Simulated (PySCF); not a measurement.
# IrO2: structure of the sextet

Method: r2SCAN, basis Ir def2-TZVP with ECP60, O def2-TZVP, scalar-relativistic core potentials, no spin–orbit coupling, density fitting; program: PySCF 2.14.0.

### Step 1. Starting geometry

3 atoms, charge 0, spin multiplicity 6.

Bond lengths: Ir1–O2 1.905 Å, O2–O3 1.445 Å. Angles: Ir1–O2–O3 119.9°.

Z-matrix (Å, degrees; charge 0 multiplicity 6):
```
Ir
O  1 1.9055
O  2 1.4450 1 119.89
```

### Step 2. The SCF at the typed geometry

One driver script runs all steps and calls PySCF; scf.py shows how it sets up the SCF of each step. The optimiser is the driver's own. The state is first sought with PBE. After this first run the driver tries any further starts and a stability analysis.

scf.py

```python
from pyscf import gto, scf, dft
mol = gto.M(atom='''
Ir     0.000000     0.000000     0.000000
O      0.000000     0.000000     1.905500
O      1.252800     0.000000     2.625500''',
    basis={'Ir': 'def2-TZVP', 'O': 'def2-TZVP'},
    ecp={'Ir': 'def2-TZVP'},
    charge=0, spin=5)
mf = dft.UKS(mol, xc='PBE')
mf.grids.atom_grid = (50, 194)
aux = {'Ir': 'def2-universal-JKFIT', 'O': 'def2-universal-JKFIT'}
mf = mf.density_fit(auxbasis=aux)
mf.conv_tol = 1e-08
mf.diis_space = 10
mf.max_cycle = 60
mf.init_guess = 'minao'
mf.verbose = 4
mf.kernel()
```

Started as:

```console
$ OMP_NUM_THREADS=2 python axn.py task.json out
```

**Question.** How long does this step take on 2 threads of Arm Neoverse V2, shared host?

About 30 s, with a peak of 0.44 GiB.
